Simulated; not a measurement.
# C₂H₄O₂Si: geometry optimisation

Aim: relax C₂H₄O₂Si at this level.

Computed with an electronic-structure code. Level: RKS B3LYP-D4/def2-SVP.

## 1. The starting structure

SMILES `O=C1CO[SiH2]1`, 9 atoms, charge 0, spin multiplicity 1.

Atoms are counted from 1 here; the program's logs count them from 0.

Bond lengths: O1–C2 1.203 Å, C2–C3 1.552 Å, C2–Si5 1.982 Å, C3–O4 1.437 Å, C3–H6 1.115 Å, C3–H7 1.115 Å, O4–Si5 1.717 Å, Si5–H8 1.505 Å, Si5–H9 1.505 Å. Angles: O1–C2–C3 130.6°, O1–C2–Si5 144.6°, C3–C2–Si5 84.7°, C2–C3–O4 100.1°, C2–C3–H6 111.9°, C2–C3–H7 111.9°, O4–C3–H6 112.4°, O4–C3–H7 112.5°, H6–C3–H7 108.0°, C3–O4–Si5 98.9°, C2–Si5–O4 76.2°, C2–Si5–H8 119.7°, C2–Si5–H9 119.9°, O4–Si5–H8 114.1°, O4–Si5–H9 113.9°, H8–Si5–H9 109.3°.

Geometry (Å):

```
O    -1.28310   -0.16577   -1.83337
C    -0.60184   -0.08505   -0.84517
C     0.75323    0.63323   -0.60796
O     0.97672    0.30182    0.77270
Si   -0.44286   -0.62083    1.05676
H     1.55445    0.23917   -1.27540
H     0.67577    1.73279   -0.77517
H    -0.17975   -2.06089    1.40614
H    -1.36422   -0.02087    2.08447
```

## 2. Relaxation

input.yaml reads:

```yaml
crystal:
  periodic: [false, false, false]
  atoms:
    - { symbol: O, position_ang: [-1.283104, -0.165774, -1.833371] }
    - { symbol: C, position_ang: [-0.601837, -0.085054, -0.845165] }
    - { symbol: C, position_ang: [0.753232, 0.633233, -0.607962] }
    - { symbol: O, position_ang: [0.976724, 0.30182, 0.772701] }
    - { symbol: Si, position_ang: [-0.442863, -0.620831, 1.056764] }
    - { symbol: H, position_ang: [1.554449, 0.239168, -1.275401] }
    - { symbol: H, position_ang: [0.675768, 1.732789, -0.775173] }
    - { symbol: H, position_ang: [-0.179753, -2.060886, 1.406138] }
    - { symbol: H, position_ang: [-1.364217, -0.020865, 2.08447] }
basis:
  gaussian: { orbitals: def2-SVP }
hamiltonian:
  xc: { name: B3LYP }
  dispersion: d4
output:
  forces: true
relax:
  f_tol: 0.003
  max_steps: 120
```

Command:

```sh
dft run input.yaml --threads 1 --pin off --max-ram 2560MiB --backend cpu --events-out ev --progress --plain --runs-dir out
```

Standard output:

```text
Warning: RAYON_NUM_THREADS=1 ignored (pool sized by the plan → 1); use --threads N
The last accepted step is kept in <dir> (removed where the run ends without a failure and the disk answers)
Engine: dft, aarch64-unknown-linux-gnu
Functional definition: B3LYP
  parameter a0 = 0.2
  parameter ax = 0.72
  parameter ac = 0.81
  exchange = (1 - a0 - ax)*slater_x + ax*b88_x + a0*exact_x
  correlation = (1 - ac)*vwn_rpa_c + ac*lyp_c
1001 factors; integrals over basis functions are off by at most 4.0e-4 eV
mean field evaluation 1: about -14097.5234 eV, gradient 5.5e1 eV
mean field evaluation 2: about -14080.4204 eV, gradient 1.1e2 eV
mean field evaluation 4: about -14103.2598 eV, gradient 9.1e0 eV
mean field evaluation 8: about -14103.4459 eV, gradient 1.5e-1 eV
mean field evaluation 16: about -14103.4460 eV, gradient 1.4e-5 eV
mean field -14103.44595378 eV, -518.2920791426 hartree, gradient 1.4e-5 eV, S^2 0.000000; 0 other end points of the search recorded, 0 dependent functions left out
the calculation of the forces begins
reference -14103.44617647 eV, -518.2920873261 hartree; 23, 23 occupied and 71, 71 virtual orbitals, 1001 factors
relax step   1: F+E_penalty+E_count = -14103.74397332 eV  Δ(F+E_penalty+E_count) = +0.000e0 eV  max|allowed force component| = 6.755e-1 eV/Å  Δτ_max = 0.0000 Å  (27 SCF iters, accepted)
these checks for a lower state are left out or cut short: starts, cluster_reference, orbital_swaps, neighbouring_geometries, increment
1001 factors; integrals over basis functions are off by at most 3.8e-4 eV
mean field -14103.45940007 eV, -518.2925732843 hartree, gradient 8.8e-5 eV, S^2 0.000000; 0 other end points of the search recorded, 0 dependent functions left out
the calculation of the forces begins
reference -14103.45962208 eV, -518.2925814432 hartree; 23, 23 occupied and 71, 71 virtual orbitals, 1001 factors
relax step   2: F+E_penalty+E_count = -14103.75831091 eV  Δ(F+E_penalty+E_count) = -1.434e-2 eV  max|allowed force component| = 1.872e-1 eV/Å  Δτ_max = 0.0176 Å  (27 SCF iters, accepted)
these checks for a lower state are left out or cut short: starts, cluster_reference, orbital_swaps, neighbouring_geometries, increment
1001 factors; integrals over basis functions are off by at most 3.8e-4 eV
mean field -14103.46088699 eV, -518.2926279279 hartree, gradient 8.6e-5 eV, S^2 0.000000; 0 other end points of the search recorded, 0 dependent functions left out
the calculation of the forces begins
reference -14103.46110894 eV, -518.2926360844 hartree; 23, 23 occupied and 71, 71 virtual orbitals, 1001 factors
relax step   3: F+E_penalty+E_count = -14103.76014071 eV  Δ(F+E_penalty+E_count) = -1.830e-3 eV  max|allowed force component| = 5.558e-2 eV/Å  Δτ_max = 0.0076 Å  (28 SCF iters, accepted)
these checks for a lower state are left out or cut short: starts, cluster_reference, orbital_swaps, neighbouring_geometries, increment
1001 factors; integrals over basis functions are off by at most 3.8e-4 eV
mean field evaluation 32: about -14103.4610 eV, gradient 1.9e-5 eV
mean field -14103.46100802 eV, -518.2926323756 hartree, gradient 1.9e-5 eV, S^2 0.000000; 0 other end points of the search recorded, 0 dependent functions left out
the calculation of the forces begins
reference -14103.46123009 eV, -518.2926405364 hartree; 23, 23 occupied and 71, 71 virtual orbitals, 1001 factors
relax step   4: F+E_penalty+E_count = -14103.76028417 eV  Δ(F+E_penalty+E_count) = -1.435e-4 eV  max|allowed force component| = 2.028e-2 eV/Å  Δτ_max = 0.0013 Å  (24 SCF iters, accepted)
these checks for a lower state are left out or cut short: starts, cluster_reference, orbital_swaps, neighbouring_geometries, increment
1001 factors; integrals over basis functions are off by at most 3.8e-4 eV
mean field -14103.46104726 eV, -518.2926338176 hartree, gradient 4.9e-5 eV, S^2 0.000000; 0 other end points of the search recorded, 0 dependent functions left out
the calculation of the forces begins
reference -14103.46126937 eV, -518.2926419799 hartree; 23, 23 occupied and 71, 71 virtual orbitals, 1001 factors
relax step   5: F+E_penalty+E_count = -14103.76030610 eV  Δ(F+E_penalty+E_count) = -2.193e-5 eV  max|allowed force component| = 5.419e-3 eV/Å  Δτ_max = 0.0009 Å  (21 SCF iters, accepted)
these checks for a lower state are left out or cut short: starts, cluster_reference, orbital_swaps, neighbouring_geometries, increment
1001 factors; integrals over basis functions are off by at most 3.8e-4 eV
mean field -14103.46104948 eV, -518.2926338993 hartree, gradient 2.4e-5 eV, S^2 0.000000; 0 other end points of the search recorded, 0 dependent functions left out
the calculation of the forces begins
reference -14103.46127161 eV, -518.2926420622 hartree; 23, 23 occupied and 71, 71 virtual orbitals, 1001 factors
relax step   6: F+E_penalty+E_count = -14103.76030528 eV  Δ(F+E_penalty+E_count) = +8.194e-7 eV  max|allowed force component| = 1.014e-2 eV/Å  Δτ_max = 0.0005 Å  (21 SCF iters, rejected (line search))
these checks for a lower state are left out or cut short: starts, cluster_reference, orbital_swaps, neighbouring_geometries, increment
1001 factors; integrals over basis functions are off by at most 3.8e-4 eV
mean field -14103.46105280 eV, -518.2926340211 hartree, gradient 1.5e-5 eV, S^2 0.000000; 0 other end points of the search recorded, 0 dependent functions left out
the calculation of the forces begins
reference -14103.46127491 eV, -518.2926421837 hartree; 23, 23 occupied and 71, 71 virtual orbitals, 1001 factors
relax step   7: F+E_penalty+E_count = -14103.76030807 eV  Δ(F+E_penalty+E_count) = -1.972e-6 eV  max|allowed force component| = 8.266e-4 eV/Å  Δτ_max = 0.0002 Å  (21 SCF iters, accepted)
1001 factors; integrals over basis functions are off by at most 3.8e-4 eV
mean field -14103.46105280 eV, -518.2926340211 hartree, gradient 1.5e-5 eV, S^2 0.000000; 1 other end points of the search recorded, 0 dependent functions left out
the calculation of the forces begins
reference -14103.46127491 eV, -518.2926421837 hartree; 23, 23 occupied and 71, 71 virtual orbitals, 1001 factors
Total energy: -14103.76053018 eV, -518.3036396120 hartree
Atom 0 at    -1.284243    -0.165721    -1.813354 Å, force    -0.000107     0.000501    -0.000348 eV/Å
Atom 1 at    -0.601853    -0.088050    -0.836243 Å, force    -0.000269     0.000026     0.000827 eV/Å
Atom 2 at     0.754090     0.633339    -0.610730 Å, force     0.000263     0.000077    -0.000669 eV/Å
Atom 3 at     0.966340     0.299739     0.766906 Å, force     0.000175     0.000647     0.000403 eV/Å
Atom 4 at    -0.436749    -0.617055     1.053885 Å, force    -0.000054    -0.000445    -0.000180 eV/Å
Atom 5 at     1.552034     0.236169    -1.265529 Å, force     0.000035    -0.000623     0.000277 eV/Å
Atom 6 at     0.677087     1.725103    -0.770087 Å, force    -0.000145    -0.000074    -0.000161 eV/Å
Atom 7 at    -0.178114    -2.044184     1.395379 Å, force     0.000324     0.000037    -0.000030 eV/Å
Atom 8 at    -1.360193    -0.025740     2.062774 Å, force    -0.000221    -0.000147    -0.000119 eV/Å
Dipole moment:     0.051005    -0.025845     0.170690 e Å
```

Run time: 30 s. Hardware: 1 thread of Arm Neoverse V1, shared host; peak memory 0.19 GiB.

Energy and force along the way:

```
step  energy from step 1 (eV)  largest force component (eV/Å)
   1                   0.0000                          0.6755
   2                  -0.0143                          0.1872
   3                  -0.0162                          0.0556
   4                  -0.0163                          0.0203
   5                  -0.0163                          0.0054
   6                  -0.0163                          0.0101
   7                  -0.0163                          0.0008
```

Bonds that changed most:

```
  bond  before (Å)  after (Å)  change (Å)
O4–Si5       1.717      1.700      -0.016
Si5–H8       1.505      1.490      -0.015
Si5–H9       1.505      1.490      -0.015
C2–Si5       1.982      1.970      -0.013
 C3–H7       1.115      1.106      -0.009
 C3–H6       1.115      1.106      -0.009
 O1–C2       1.203      1.194      -0.009
 C3–O4       1.437      1.433      -0.004
```

## 3. Outcome

| quantity | value |
| --- | --- |
| energy gained | 0.0163 eV |
| root mean square move | 0.014 Å |
| dipole moment | 0.86 D |

Bond lengths: O1–C2 1.194 Å, C2–C3 1.552 Å, C2–Si5 1.970 Å, C3–O4 1.433 Å, C3–H6 1.106 Å, C3–H7 1.106 Å, O4–Si5 1.700 Å, Si5–H8 1.490 Å, Si5–H9 1.490 Å. Angles: O1–C2–C3 130.4°, O1–C2–Si5 144.6°, C3–C2–Si5 85.0°, C2–C3–O4 99.3°, C2–C3–H6 112.2°, C2–C3–H7 112.1°, O4–C3–H6 112.2°, O4–C3–H7 112.2°, H6–C3–H7 108.6°, C3–O4–Si5 99.5°, C2–Si5–O4 76.3°, C2–Si5–H8 119.5°, C2–Si5–H9 119.4°, O4–Si5–H8 114.3°, O4–Si5–H9 114.3°, H8–Si5–H9 109.4°. No frequencies were computed here.
